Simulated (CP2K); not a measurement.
# CH4FSSi (SMILES C[Si](F)S) at PM3

Aim: the vertical electron affinity of CH4FSSi at PM3, from 2 runs. 

The calculation is run with CP2K 2026.2.

4 further runs of the same task are left out: 4 set aside as unsound or not needed.

### 1 The structure to begin with

CH4FSSi has 8 atoms, charge 0, and is taken as a doublet. As SMILES, `C[Si](F)S`. The coordinates come from a GFN2-xTB relaxation. This is one conformer, not always the lowest.

Bond lengths: C1–Si2 1.892 Å, Si2–F3 1.632 Å, Si2–S4 2.173 Å, C1–H5 1.084 Å, C1–H6 1.085 Å, C1–H7 1.089 Å, S4–H8 1.324 Å. Angles: C1–Si2–F3 106.0°, C1–Si2–S4 111.3°, F3–Si2–S4 103.1°, Si2–C1–H5 111.0°, Si2–C1–H6 111.4°, Si2–C1–H7 109.6°, Si2–S4–H8 94.5°, H5–C1–H6 108.3°, H5–C1–H7 108.3°, H6–C1–H7 108.2°.

### 2 Energy and gradient at PM3

The input, calc.inp:

```
&global
   project calc
   run_type ENERGY_FORCE
   print_level MEDIUM
&end global

&force_eval
   method QS
   &dft
      charge 0
      multiplicity 2
      uks T
      &qs
         method PM3
         eps_default 1.0E-10
         &se
            &coulomb
               cutoff [angstrom] 50
               rc_range [angstrom] 0
            &end coulomb
            &exchange
               cutoff [angstrom] 50
               rc_range [angstrom] 0
            &end exchange
         &end se
      &end qs
      &poisson
         periodic NONE
         poisson_solver ANALYTIC
      &end poisson
      &scf
         scf_guess ATOMIC
         eps_scf 1.0E-06
         max_scf 80
         &diagonalization
            algorithm STANDARD
         &end diagonalization
         &mixing
            method DIRECT_P_MIXING
            alpha 0.4
         &end mixing
      &end scf
      &print
         &moments
            periodic F
            reference COM
            max_moment 1
         &end moments
         &mo ON
            energies T
            occupation_numbers T
            ndigits 6
            &each
               qs_scf 0
            &end each
            add_last NUMERIC
         &end mo
         &hirshfeld OFF
         &end hirshfeld
      &end print
   &end dft
   ! atoms, cell and kinds
   &subsys
      &cell
         abc [angstrom] 18.1 21 18.1
         periodic NONE
      &end cell
      &coord
         C     -0.172600     1.272220    -0.043430
         Si     0.699770    -0.388120    -0.292450
         F      1.278400    -0.816280     1.172670
         S     -0.723860    -1.967910    -0.741130
         H     -0.797700     1.514760    -0.895560
         H      0.541740     2.077010     0.095380
         H     -0.804330     1.222830     0.841760
         H     -0.021420    -2.914500    -0.137230
      &end coord
      &topology
         &center_coordinates
         &end center_coordinates
      &end topology
   &end subsys
   ! extra output
   &print
      &forces ON
      &end forces
   &end print
&end force_eval
```

Started as:

```console
$ OMP_NUM_THREADS=1 cp2k.psmp calc.inp > calc.out
```

What it wrote:

```text
CP2K| version string:                                       CP2K version 2026.2
[...]
 GLOBAL| Method name                                                        CP2K
[...]
 GLOBAL| Run type                                                   ENERGY_FORCE
[...]
                             - Atoms:                                          8
[...]
                             - Spherical basis functions:                     20
[...]
 Number of electrons:                                                         13
[...]
     1 P_Mix/Diag. 0.40E+00    0.0     0.40174880       -28.1415787059 -2.81E+01
[...]
    22 DIIS/Diag.  0.20E-06    0.0     0.00000091       -32.3706883551 -1.86E-11
  *** SCF run converged in    22 steps ***
  Core-core repulsion energy [eV]:                           1232.93584444672615
  Core Hamiltonian energy [eV]:                             -1435.59577991959281
  Two-electron integral energy [eV]:                        -1356.38258211952780
  Electronic energy [eV]:                                   -2113.78707097935694
  Total energy [eV]:                                         -880.85122653263056
  Atomic reference energy [eV]:                               877.12899925028171
  Heat of formation [kcal/mol]:                               -85.83660708662370
[...]
 SE_DIPOLE| Moment [Debye]         -0.84107163      -1.10314027      -0.27485257
 SE_DIPOLE| Derivative [a.u.]       0.00000000       0.00000000       0.00000000
 ENERGY| Total FORCE_EVAL ( QS ) energy [hartree]            -32.370688355140395
 FORCES| Atomic forces [hartree/bohr]
 FORCES|   Atom     x               y               z               |f|
 FORCES|      1  9.76386508E-03 -1.24521789E-02 -5.48451679E-03   1.67472310E-02
 FORCES|      2 -4.57852718E-03  1.97362181E-03  4.01697772E-02   4.04780076E-02
 FORCES|      3  2.52862440E-03  1.21872547E-02 -2.30748533E-02   2.62177797E-02
 FORCES|      4 -2.60067114E-03 -8.46701595E-03 -9.75984250E-03   1.31798473E-02
 FORCES|      5 -3.84035653E-03  2.57439815E-03 -5.13677781E-03   6.91103107E-03
 FORCES|      6  4.24533281E-03  4.92557617E-03  7.93789450E-04   6.55089711E-03
 FORCES|      7 -2.63453764E-03  5.54392366E-04  4.17221893E-03   4.96543556E-03
 FORCES|      8 -2.88372978E-03 -1.29604828E-03 -1.67979518E-03   3.58013274E-03
 FORCES| Sum     2.77555756E-16  1.24900090E-16 -1.38777878E-16
 FORCES| Total atomic force                                       3.34509387E-16
[...]
```

Wall time 0.22 s (1 thread of Arm Neoverse V2, shared host).

### 3 The singlet anion at the same level

The input, qs.inp:

```
&GLOBAL
   PROJECT_NAME qs
   RUN_TYPE ENERGY_FORCE
   PRINT_LEVEL MEDIUM
&END GLOBAL

&FORCE_EVAL
   METHOD QUICKSTEP
   &DFT
      CHARGE -1
      &QS
         METHOD PM3
         EPS_DEFAULT 1.0E-10
         &SE
            &COULOMB
               CUTOFF [angstrom] 50
               RC_RANGE [angstrom] 0
            &END COULOMB
            &EXCHANGE
               CUTOFF [angstrom] 50
               RC_RANGE [angstrom] 0
            &END EXCHANGE
         &END SE
      &END QS
      &POISSON
         PERIODIC NONE
         POISSON_SOLVER ANALYTIC
      &END POISSON
      # SCF settings
      &SCF
         SCF_GUESS ATOMIC
         EPS_SCF 1.0E-06
         MAX_SCF 80
         ADDED_MOS 8
         &DIAGONALIZATION
            ALGORITHM STANDARD
         &END DIAGONALIZATION
         &MIXING
            METHOD DIRECT_P_MIXING
            ALPHA 0.4
         &END MIXING
      &END SCF
      # extra output
      &PRINT
         &MOMENTS
            PERIODIC F
            REFERENCE COM
            MAX_MOMENT 1
         &END MOMENTS
         &MO ON
            ENERGIES T
            OCCUPATION_NUMBERS T
            NDIGITS 6
            &EACH
               QS_SCF 0
            &END EACH
            ADD_LAST NUMERIC
         &END MO
         &HIRSHFELD OFF
         &END HIRSHFELD
      &END PRINT
   &END DFT
   &SUBSYS
      # vacuum box
      &CELL
         ABC 18.1 21 18.1
         PERIODIC NONE
      &END CELL
      &COORD
         C     -0.172600     1.272220    -0.043430
         Si     0.699770    -0.388120    -0.292450
         F      1.278400    -0.816280     1.172670
         S     -0.723860    -1.967910    -0.741130
         H     -0.797700     1.514760    -0.895560
         H      0.541740     2.077010     0.095380
         H     -0.804330     1.222830     0.841760
         H     -0.021420    -2.914500    -0.137230
      &END COORD
      &TOPOLOGY
         &CENTER_COORDINATES
         &END CENTER_COORDINATES
      &END TOPOLOGY
   &END SUBSYS
   &PRINT
      &FORCES ON
      &END FORCES
   &END PRINT
&END FORCE_EVAL
```

Started as:

```console
$ OMP_NUM_THREADS=1 cp2k.psmp -i qs.inp -o qs.out
```

What it wrote:

```text
CP2K| version string:                                       CP2K version 2026.2
[...]
 GLOBAL| Method name                                                        CP2K
[...]
 GLOBAL| Run type                                                   ENERGY_FORCE
[...]
 *** WARNING in qs_environment.F:2210 :: More added MOs requested than     ***
 *** available. The full set of unoccupied MOs will be used. Use           ***
 *** 'ADDED_MOS -1' to always use all available MOs and to get rid of this ***
[...]
                             - Atoms:                                          8
[...]
                             - Spherical basis functions:                     20
[...]
 Number of electrons:                                                         26
[...]
     1 P_Mix/Diag. 0.40E+00    0.0     0.68605805       -28.4020871084 -2.84E+01
[...]
    17 DIIS/Diag.  0.21E-06    0.0     0.00000028       -32.4517310629 -4.28E-12
  *** SCF run converged in    17 steps ***
  Core-core repulsion energy [eV]:                           1232.93584444672615
  Core Hamiltonian energy [eV]:                             -1464.81604711668820
  Two-electron integral energy [eV]:                        -1302.35261618560571
  Electronic energy [eV]:                                   -2115.99235520949105
  Total energy [eV]:                                         -883.05651076276490
  Atomic reference energy [eV]:                               877.12899925028171
  Heat of formation [kcal/mol]:                              -136.69167358780678
[...]
 SE_DIPOLE| Moment [Debye]          1.55743038      -0.33631858      -2.71882776
 SE_DIPOLE| Derivative [a.u.]       0.00000000       0.00000000       0.00000000
 ENERGY| Total FORCE_EVAL ( QS ) energy [hartree]            -32.451731062917091
 FORCES| Atomic forces [hartree/bohr]
 FORCES|   Atom     x               y               z               |f|
 FORCES|      1 -6.70323069E-03 -9.55414315E-03  1.03640468E-02   1.56086008E-02
 FORCES|      2  3.82724369E-02  1.36051160E-02 -3.78049893E-03   4.07942493E-02
 FORCES|      3 -3.18773625E-03  8.06818476E-03  2.54323199E-03   9.04020446E-03
 FORCES|      4 -2.61575528E-02 -2.18649344E-02 -5.33719190E-03   3.45076592E-02
 FORCES|      5 -2.76140513E-03  1.38086633E-03 -5.10637062E-03   5.96717446E-03
 FORCES|      6  5.19470449E-03  2.80439975E-03  1.10463547E-04   5.90438945E-03
 FORCES|      7 -4.22626352E-03  5.38952912E-03  3.28420520E-03   7.59567846E-03
 FORCES|      8 -4.30952999E-04  1.70981645E-04 -2.07788607E-03   2.12898232E-03
 FORCES| Sum     8.04911693E-16  1.38777878E-17 -1.04083409E-16
 FORCES| Total atomic force                                       8.11731965E-16
[...]
```

Run time: 0.2 s. Hardware: 1 thread of Arm Neoverse V2, shared host.

### 4 Outcome

Level: PM3.

```
                                                  quantity            value
                             doublet CH4FSSi: total energy     -32.37069 Eh
                            doublet CH4FSSi: dipole moment           1.41 D
       doublet CH4FSSi: HOMO energy (highest over α and β)         -8.14 eV
doublet CH4FSSi: heat of formation at this unrelaxed shape   -85.8 kcal/mol
                 doublet CH4FSSi: largest force on an atom       2.081 eV/Å
                               singlet anion: total energy     -32.45173 Eh
                                singlet anion: HOMO energy         -2.29 eV
                                singlet anion: LUMO energy          3.70 eV
                              singlet anion: HOMO–LUMO gap          5.98 eV
  singlet anion: heat of formation at this unrelaxed shape  -136.7 kcal/mol
                   singlet anion: largest force on an atom       2.098 eV/Å
         vertical electron affinity (to the singlet anion)         2.205 eV
```

**Reading.** At fixed nuclei the extra electron is bound by 2.21 eV (51 kcal/mol). The largest force (doublet CH4FSSi) is 2.08 eV/Å: the shape isn't a stationary point for this species at this level. A minimal valence basis can't be trusted even for the sign of an electron affinity.
